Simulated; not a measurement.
# C on a two-dimensional sheet of SnO of the antiPbO type: a line through an energy map

How does the energy of C on a two-dimensional sheet of SnO of the antiPbO type (4 atoms of substrate and one adsorbate in a 1 × 1 cell) vary with height of C5 above the plane of O3, at position of C5 along the diagonal of the surface cell, from above O3 = 0.00 Å?

Computed with an electronic-structure code (DFT PBE+D3(BJ), scalar-relativistic, plane waves, PAW, unless a step's input says otherwise).

### 1 The structure to begin with

It takes space group P4mm (No. 99, tetragonal). Conventional cell: a = 4.723 Å, b = 4.723 Å, c = 17.727 Å, α = 90.00°, β = 90.00°, γ = 90.00°. Sn (site symmetry 2mm) has 4 O at 2.39 Å and 2 C at 2.68 Å in its first shell of neighbours. Around O (site symmetry 4mm) lie 1 C at 0.91 Å. O (site symmetry 4mm) is surrounded by 4 Sn at 2.39 Å. C (site symmetry 4mm) has 1 O at 0.91 Å in its first shell of neighbours.

As a file:

```
CELL_PARAMETERS angstrom
4.72297 0.00000 0.00000
0.00000 4.72297 0.00000
0.00000 0.00000 17.72750
ATOMIC_POSITIONS crystal
Sn 0.00000 0.00000 0.24616
Sn 0.50000 0.50000 0.24616
O 0.00000 0.50000 0.26668
O 0.50000 0.00000 0.22564
C 0.00000 0.50000 0.31801
```

This is the geometry of the first run shown, built on a cell relaxed beforehand with the same method.

### 2 The scan

Atoms count from 1 in the order of the input.

C is moved along a line over the surface and along the normal, above a rigid substrate.

The axes are (1) position of C5 along the diagonal of the surface cell, from above O3: 8 values from 0.00 to 5.84 Å, periodic; (2) height of C5 above the plane of O3: 8 values from 0.25 to 3.17 Å.

Nothing else is relaxed. Points are written as (first, second).

### 3 Point (0.00 Å, 0.91 Å)

A dipole layer in the vacuum cancels the field that periodic copies would set up if the slab's two faces differ.

input.yaml reads:

```yaml
crystal:
  lattice:
    - [4.7229721006, 0.0, 0.0]
    - [0.0, 4.7229721006, 0.0]
    - [0.0, 0.0, 17.7274999981]
  atoms:
    - { symbol: Sn, position: [0.0, 0.0, 0.2461571005] }
    - { symbol: Sn, position: [0.5, 0.5, 0.2461571005] }
    - { symbol: O, position: [0.0, 0.5, 0.2666760682] }
    - { symbol: O, position: [0.5, 0.0, 0.2256381329] }
    - { symbol: C, position: [0.0, 0.5, 0.3180087434], spin: 2.0 }
basis:
  ecutwfc: 420
kpoints:
  mp_grid: { grid: [6, 6, 1] }
hamiltonian:
  xc: pbe
  pseudopotentials: { kind: paw, paw: { folder: soft_1 } }
  dispersion: d3bj
scf:
  occupations: { method: gaussian, width: 0.05 }
output:
  forces: true
  eigenvalues: true
  populations: true
magnetization:
  spin_polarized: true
efield:
  axis: 3
  dipole_correction: true
  ramp_width: 0.04
```

Run with:

```
$ dft run input.yaml --threads 1 --pin off --max-ram 3072MiB --backend cpu --events-out ev --progress --plain --runs-dir out
```

The log of the run, cut to the lines that bear on the results:

```text
Warning: RAYON_NUM_THREADS=1 ignored (pool sized by the plan → 1); use --threads N
[...]
Pseudopotentials: kind: paw
Pseudopotential: Sn, paw, valence charge 14, recommended cutoff 420 eV (normal), <dir>
Pseudopotential: O, paw, valence charge 6, recommended cutoff 420 eV (normal), <dir>
Pseudopotential: C, paw, valence charge 4, recommended cutoff 420 eV (normal), <dir>
Functional definition: PBE
[...]
Crystal: 5 atoms, lattice volume = 395.438 Å³
Basis set: ecut = 420 eV, 7707 PW (Γ), exchange–correlation on 64×64×240 points (8 copies of the dense FFT grid, shifted against one another)
Bands: 28, of which v1, the nominal top of the filled ones, is band 22 counted from 1 (21 counted from 0)
Symmetry: 8 space group operations
k-points: 10 of 36
[...]
Starting moments: Σ|m| = 2 μB on 1 of 5 sites
[...]
SCF iter   1: F=—  HF=-13424.031662 eV  |F-HF|=—  |Δ(HF+E_count)|=         —  Δρ=4.29e-2 (↑3.42e-2 ↓4.29e-2)  dr2=2.21e1  dr2_m=4.93e-1  M=1.382 μB ∫|m|=1.385 μB  β_m=0.30  ethr=3.10e-3  p=-0.000 e·Å  D=-7.14e-7 V/Å  ΔV_dip=0.00 eV  dr2_dipole=1.67e-1  V_vac-E_F(+/−)=4.90/4.90 eV  [...]
spin=Collinear: LDOS preconditioning applied to the charge; magnetization (m = ρ↑ − ρ↓) channel mixes plain (no charge-response kernel on spin).
[...]
spin-set hold released at iteration 7 (site moments contracting): the magnetisation degrees of freedom join the quasi-Newton model from the next iteration; the mixer history was flushed
[...]
SCF converged after 18 iterations
Magnetization: 1.3490 μB (22.6745 up, 21.3255 down)
Absolute magnetization: 1.3569 μB (∫|ρ↑−ρ↓|, with the PAW one-centre terms)
Spin contamination: 0.0038 ħ² per cell (⟨S²⟩ above its minimum at these occupations)
Per-site moments (μB) at R_I (Å): [(0.07794675798559281, 0.9856014371679027), (0.07794675798559303, 0.9856014371679027), (0.02687304222411405, 0.37537499979806815), (0.13624870475357626, 0.9856014371679027), (0.017411047623542942, 0.37537499979806815)]
Free energy (F): -13418.943805 eV
[...]
E sigma→0 (E₀):  -13418.941831 eV
Entropy (-TS):   -0.003949 eV (-0.790 meV/atom)
Fermi energy:    -1.265677 eV
Dipole field:    D = -0.041487 V/Å  (p = -0.090662 e·Å, saw-weighted, corrected)
Work function:   Φ+ = 4.5955 eV   Φ− = 3.8601 eV
Levels:          The Fermi level and band energies are counted from a zero that moves with the ramp; work functions are not
[...]
--- Forces (eV/Å), atoms counted from 1 ---
  atom   1  Sn     0.00000000     0.00000000    -0.75438364
  atom   2  Sn     0.00000000     0.00000000    -0.75438364
  atom   3  O     -0.00000000     0.00000000   -70.48918521
  atom   4  O     -0.00000000     0.00000000     0.15052906
  atom   5  C     -0.00000000     0.00000000    71.84742051
[...]
--- Band table (eV; the first three rows and the last of 20) ---
[...]
--- Löwdin populations: 5 sites ---
  site symbol       q [e]    m [muB]
     0     Sn     13.5255     0.4385
     1     Sn     13.5255     0.4385
     2      O      6.0986     0.0848
     3      O      6.7516     0.1397
     4      C      3.7943     0.2162
  spilling = 0.006921 (of n_electrons = 44.000000)
```

It took 34 s on 1 thread of Arm Neoverse V1, shared host; peak memory 0.55 GiB.

From the log: work function 4.60 eV (top face), 3.86 eV (bottom face); dipole along +c -0.091 e·Å per cell.

### 4 Point (0.00 Å, 1.24 Å)

Changes to input.yaml since step 3:

```diff
@@ -10,3 +10,3 @@
     - { symbol: O, position: [0.5, 0.0, 0.2256381329] }
-    - { symbol: C, position: [0.0, 0.5, 0.3180087434], spin: 2.0 }
+    - { symbol: C, position: [0.0, 0.5, 0.3366238894], spin: 2.0 }
 basis:
```

Run with:

```
$ dft run input.yaml --threads 1 --pin off --max-ram 3072MiB --backend cpu --events-out ev --progress --plain --runs-dir out
```

The log of the run, cut to the lines that bear on the results:

```text
Warning: RAYON_NUM_THREADS=1 ignored (pool sized by the plan → 1); use --threads N
[...]
[... 5 set-up lines as earlier in the session ...]
[...]
Crystal: 5 atoms, lattice volume = 395.438 Å³
Basis set: ecut = 420 eV, 7707 PW (Γ), exchange–correlation on 64×64×240 points (8 copies of the dense FFT grid, shifted against one another)
Bands: 28, of which v1, the nominal top of the filled ones, is band 22 counted from 1 (21 counted from 0)
[... 1 set-up line as earlier in the session ...]
k-points: 10 of 36
[...]
Starting moments: Σ|m| = 2 μB on 1 of 5 sites
[...]
Free energy (F): -13427.066797 eV
[...]
E sigma→0 (E₀):  -13427.065595 eV
Entropy (-TS):   -0.002404 eV (-0.481 meV/atom)
Fermi energy:    -1.595257 eV
Dipole field:    D = -0.109902 V/Å  (p = -0.240171 e·Å, saw-weighted, corrected)
Work function:   Φ+ = 5.4872 eV   Φ− = 3.5389 eV
Levels:          The Fermi level and band energies are counted from a zero that moves with the ramp; work functions are not
[...]
--- Forces (eV/Å), atoms counted from 1 ---
  atom   1  Sn     0.00000000     0.00000000     0.29040313
  atom   2  Sn     0.00000000     0.00000000     0.29040313
  atom   3  O      0.00000000     0.00000000    -3.23119187
  atom   4  O     -0.00000000     0.00000000     0.05859104
  atom   5  C     -0.00000000     0.00000000     2.59179948
[...]
--- Band table (eV; the first three rows and the last of 20) ---
[...]
--- Löwdin populations: 5 sites ---
  site symbol       q [e]    m [muB]
     0     Sn     13.3180     0.2106
     1     Sn     13.3180     0.2106
     2      O      6.3464     0.1241
     3      O      6.7698     0.1083
     4      C      4.0183     0.6535
  spilling = 0.005217 (of n_electrons = 44.000000)
```

Run time: 31 s. Hardware: 1 thread of Arm Neoverse V1, shared host; peak memory 0.55 GiB.

This gives work function 5.49 eV (top face), 3.54 eV (bottom face); dipole along +c -0.240 e·Å per cell.

### 5 Point (0.00 Å, 1.57 Å)

Changes to input.yaml since step 4:

```diff
@@ -10,3 +10,3 @@
     - { symbol: O, position: [0.5, 0.0, 0.2256381329] }
-    - { symbol: C, position: [0.0, 0.5, 0.3366238894], spin: 2.0 }
+    - { symbol: C, position: [0.0, 0.5, 0.3552390353], spin: 2.0 }
 basis:
```

Run with:

```
$ dft run input.yaml --threads 1 --pin off --max-ram 3072MiB --backend cpu --events-out ev --progress --plain --runs-dir out
```

The log of the run, cut to the lines that bear on the results:

```text
[...]
this state was not tested for a lower state beside it, because the mixer in use, unlike msr1, does not test its closes by its own steps (another_mixer; see scf.mixing.algorithm and scf.lower_state_search)
SCF converged after 19 iterations
Magnetization: 2.0000 μB (23.0000 up, 21.0000 down)
Absolute magnetization: 2.0317 μB (∫|ρ↑−ρ↓|, with the PAW one-centre terms)
Spin contamination: 0.0094 ħ² per cell (⟨S²⟩ above its minimum at these occupations)
Per-site moments (μB) at R_I (Å): [(0.030842855354701933, 0.9856014371679027), (0.03084285535470204, 0.9856014371679027), (0.1078449859845085, 0.6476249996275045), (0.07670140921232173, 0.9856014371679027), (0.5463431191589522, 0.6476249996275045)]
Free energy (F): -13426.731493 eV
[...]
E sigma→0 (E₀):  -13426.731346 eV
Entropy (-TS):   -0.000294 eV (-0.059 meV/atom)
Fermi energy:    -1.595992 eV
Dipole field:    D = -0.133421 V/Å  (p = -0.291569 e·Å, saw-weighted, corrected)
Work function:   Φ+ = 5.6418 eV   Φ− = 3.2766 eV
Levels:          The Fermi level and band energies are counted from a zero that moves with the ramp; work functions are not
[...]
--- Forces (eV/Å), atoms counted from 1 ---
  atom   1  Sn    -0.00000000     0.00000000     0.35939238
  atom   2  Sn    -0.00000000     0.00000000     0.35939238
  atom   3  O      0.00000000     0.00000000     1.40315585
  atom   4  O      0.00000000     0.00000000     0.04197619
  atom   5  C     -0.00000000     0.00000000    -2.16391669
[...]
--- Band table (eV; the first three rows and the last of 20) ---
[...]
--- Löwdin populations: 5 sites ---
  site symbol       q [e]    m [muB]
     0     Sn     13.1660     0.1755
     1     Sn     13.1660     0.1755
     2      O      6.5235     0.1276
     3      O      6.7755     0.0792
     4      C      4.1835     1.4155
  spilling = 0.004218 (of n_electrons = 44.000000)
```

Wall time 41 s (1 thread of Arm Neoverse V1, shared host); peak memory 0.55 GiB.

This gives gap on the mesh 0.14 eV (a mesh can miss band crossings, so it may be none); dipole along +c -0.292 e·Å per cell.

### 6 The run at (0.00 Å, 1.97 Å)

Changes to input.yaml since step 5:

```diff
@@ -10,3 +10,3 @@
     - { symbol: O, position: [0.5, 0.0, 0.2256381329] }
-    - { symbol: C, position: [0.0, 0.5, 0.3552390353], spin: 2.0 }
+    - { symbol: C, position: [0.0, 0.5, 0.3778028486], spin: 2.0 }
 basis:
```

Run with:

```
$ dft run input.yaml --threads 1 --pin off --max-ram 3072MiB --backend cpu --events-out ev --progress --plain --runs-dir out
```

The log of the run, cut to the lines that bear on the results:

```text
Warning: RAYON_NUM_THREADS=1 ignored (pool sized by the plan → 1); use --threads N
[...]
[... 5 set-up lines as earlier in the session ...]
[...]
Crystal: 5 atoms, lattice volume = 395.438 Å³
Basis set: ecut = 420 eV, 7707 PW (Γ), exchange–correlation on 64×64×240 points (8 copies of the dense FFT grid, shifted against one another)
Bands: 28, of which v1, the nominal top of the filled ones, is band 22 counted from 1 (21 counted from 0)
[... 1 set-up line as earlier in the session ...]
k-points: 10 of 36
[...]
Starting moments: Σ|m| = 2 μB on 1 of 5 sites
[...]
Free energy (F): -13425.896686 eV
[...]
E sigma→0 (E₀):  -13425.895773 eV
Entropy (-TS):   -0.001825 eV (-0.365 meV/atom)
Fermi energy:    -1.344198 eV
Dipole field:    D = -0.110185 V/Å  (p = -0.240790 e·Å, saw-weighted, corrected)
Work function:   Φ+ = 5.1170 eV   Φ− = 3.1637 eV
Levels:          The Fermi level and band energies are counted from a zero that moves with the ramp; work functions are not
[...]
--- Forces (eV/Å), atoms counted from 1 ---
  atom   1  Sn    -0.00000000     0.00000000     0.38148555
  atom   2  Sn     0.00000000     0.00000000     0.38148555
  atom   3  O      0.00000000     0.00000000     1.01377656
  atom   4  O     -0.00000000     0.00000000     0.04956638
  atom   5  C      0.00000000     0.00000000    -1.82631972
[...]
--- Band table (eV; the first three rows and the last of 20) ---
[...]
--- Löwdin populations: 5 sites ---
  site symbol       q [e]    m [muB]
     0     Sn     13.1117     0.0763
     1     Sn     13.1117     0.0763
     2      O      6.6352     0.0355
     3      O      6.7762     0.0665
     4      C      4.1978     1.7321
  spilling = 0.003807 (of n_electrons = 44.000000)
```

Run time: 29 s. Hardware: 1 thread of Arm Neoverse V1, shared host; peak memory 0.55 GiB.

Read from this run: work function 5.12 eV (top face), 3.16 eV (bottom face); gap on the mesh 0.05 eV, too small against the smearing to count; dipole along +c -0.241 e·Å per cell.

### 7 The run at (0.00 Å, 2.47 Å)

Changes to input.yaml since step 6:

```diff
@@ -10,3 +10,3 @@
     - { symbol: O, position: [0.5, 0.0, 0.2256381329] }
-    - { symbol: C, position: [0.0, 0.5, 0.3778028486], spin: 2.0 }
+    - { symbol: C, position: [0.0, 0.5, 0.4060076152], spin: 2.0 }
 basis:
```

Run with:

```
$ dft run input.yaml --threads 1 --pin off --max-ram 3072MiB --backend cpu --events-out ev --progress --plain --runs-dir out
```

The log of the run, cut to the lines that bear on the results:

```text
[...]
this state was not tested for a lower state beside it, because the mixer in use, unlike msr1, does not test its closes by its own steps (another_mixer; see scf.mixing.algorithm and scf.lower_state_search)
SCF converged after 18 iterations
Magnetization: 2.0561 μB (23.0280 up, 20.9720 down)
Absolute magnetization: 2.1461 μB (∫|ρ↑−ρ↓|, with the PAW one-centre terms)
Spin contamination: 0.0360 ħ² per cell (⟨S²⟩ above its minimum at these occupations)
Per-site moments (μB) at R_I (Å): [(0.0034607726963858994, 0.9856014371679027), (0.0034607726963859285, 0.9856014371679027), (-0.030122421134074075, 0.9856014372792288), (0.00862387572003198, 0.9856014371679027), (1.3995031522317962, 1.0188749996608302)]
Free energy (F): -13425.173727 eV
[...]
E sigma→0 (E₀):  -13425.171936 eV
Entropy (-TS):   -0.003582 eV (-0.716 meV/atom)
Fermi energy:    -1.245163 eV
Dipole field:    D = -0.097494 V/Å  (p = -0.213056 e·Å, saw-weighted, corrected)
Work function:   Φ+ = 4.8604 eV   Φ− = 3.1320 eV
Levels:          The Fermi level and band energies are counted from a zero that moves with the ramp; work functions are not
[...]
--- Forces (eV/Å), atoms counted from 1 ---
  atom   1  Sn    -0.00000000     0.00000000     0.26723093
  atom   2  Sn     0.00000000     0.00000000     0.26723093
  atom   3  O      0.00000000     0.00000000     0.40579231
  atom   4  O      0.00000000     0.00000000     0.09269604
  atom   5  C     -0.00000000     0.00000000    -1.03296307
[...]
--- Band table (eV; the first three rows and the last of 20) ---
[...]
--- Löwdin populations: 5 sites ---
  site symbol       q [e]    m [muB]
     0     Sn     13.0894     0.0458
     1     Sn     13.0894     0.0458
     2      O      6.7103    -0.0336
     3      O      6.7772     0.0100
     4      C      4.1665     1.9832
  spilling = 0.003802 (of n_electrons = 44.000000)
```

Run time: 33 s. Hardware: 1 thread of Arm Neoverse V1, shared host; peak memory 0.55 GiB.

From the log: work function 4.86 eV (top face), 3.13 eV (bottom face); dipole along +c -0.213 e·Å per cell.

### 8 Point (0.00 Å, 3.17 Å)

Changes to input.yaml since step 7:

```diff
@@ -10,3 +10,3 @@
     - { symbol: O, position: [0.5, 0.0, 0.2256381329] }
-    - { symbol: C, position: [0.0, 0.5, 0.4060076152], spin: 2.0 }
+    - { symbol: C, position: [0.0, 0.5, 0.4454942885], spin: 2.0 }
 basis:
```

Run with:

```
$ dft run input.yaml --threads 1 --pin off --max-ram 3072MiB --backend cpu --events-out ev --progress --plain --runs-dir out
```

The log of the run, cut to the lines that bear on the results:

```text
[...]
SCF converged after 19 iterations
an eigenvalue changed by more than its tolerance at an iteration that met the thresholds in force, so the SCF went on 1 time: the last check found none over its tolerance
Magnetization: 2.1111 μB (23.0556 up, 20.9444 down)
Absolute magnetization: 2.1667 μB (∫|ρ↑−ρ↓|, with the PAW one-centre terms)
Spin contamination: 0.0205 ħ² per cell (⟨S²⟩ above its minimum at these occupations)
Per-site moments (μB) at R_I (Å): [(-0.00021111152868353238, 0.9856014371679027), (-0.00021111152868343673, 0.9856014371679027), (-0.01315540570484678, 0.9856014372792288), (-0.006563733413210926, 0.9856014371679027), (1.778547805570681, 1.3076250000117544)]
Free energy (F): -13424.702941 eV
[...]
E sigma→0 (E₀):  -13424.700555 eV
Entropy (-TS):   -0.004771 eV (-0.954 meV/atom)
Fermi energy:    -1.757026 eV
Dipole field:    D = -0.111109 V/Å  (p = -0.242809 e·Å, saw-weighted, corrected)
Work function:   Φ+ = 5.4757 eV   Φ− = 3.5060 eV
Levels:          The Fermi level and band energies are counted from a zero that moves with the ramp; work functions are not
[...]
--- Forces (eV/Å), atoms counted from 1 ---
  atom   1  Sn    -0.00000000     0.00000000     0.20109195
  atom   2  Sn    -0.00000000     0.00000000     0.20109195
  atom   3  O     -0.00000000     0.00000000    -0.04974898
  atom   4  O      0.00000000     0.00000000     0.07786006
  atom   5  C      0.00000000     0.00000000    -0.43031852
[...]
--- Band table (eV; the first three rows and the last of 20) ---
[...]
--- Löwdin populations: 5 sites ---
  site symbol       q [e]    m [muB]
     0     Sn     13.0825     0.0175
     1     Sn     13.0825     0.0175
     2      O      6.7548    -0.0137
     3      O      6.7773    -0.0061
     4      C      4.1305     2.0959
  spilling = 0.003914 (of n_electrons = 44.000000)
```

Wall time 35 s (1 thread of Arm Neoverse V1, shared host); peak memory 0.56 GiB.

This gives work function 5.48 eV (top face), 3.51 eV (bottom face); dipole along +c -0.243 e·Å per cell.

### 9 What came out

| height of C5 above the plane of O3 (Å) | step | energy (eV) | slope (eV per Å) | band gap on the k-mesh (eV) | magnetic moment (μB per cell) | dipole moment (e·Å) |
| --- | --- | --- | --- | --- | --- | --- |
| 0.91 | 3 | 8.12 | −72 | 0.000 | 1.35 | −0.09 |
| 1.24 | 4 | 0.00 | −3 | 0.000 | 1.33 | −0.24 |
| 1.57 | 5 | 0.34 | 2 | 0.142 | 2.00 | −0.29 |
| 1.97 | 6 | 1.17 | 2 | 0.050 | 2.00 | −0.24 |
| 2.47 | 7 | 1.89 | 1 | 0.000 | 2.06 | −0.21 |
| 3.17 | 8 | 2.36 | 0 | 0.000 | 2.11 | −0.24 |

Energies count from the lowest point of the line. Slopes come from the forces (and the stress, where the cell changes), not from differences of energies.

The lowest point computed on the line is at 1.24 Å. The highest point computed, at 0.91 Å, lies 8.12 eV above the lowest. The gap on the mesh reads zero on part of the line; semilocal functionals close small gaps early. This is one cut through a surface in two coordinates; the map's lowest point lies off it. Between some neighbouring points the energy changes steeply, from close contacts of the rigid frames or a change of state; the map doesn't tell which. The host is rigid and the atom is kept to this plane, so wells and barriers of the map are not those of diffusion. The gap on the mesh closes on part of the grid. Where forces pass 15 eV/Å atoms stand far too close, the PAW spheres overlap strongly and those numbers are rough.

Spin-orbit coupling is left out, though the cell holds Sn; it can move the gap.
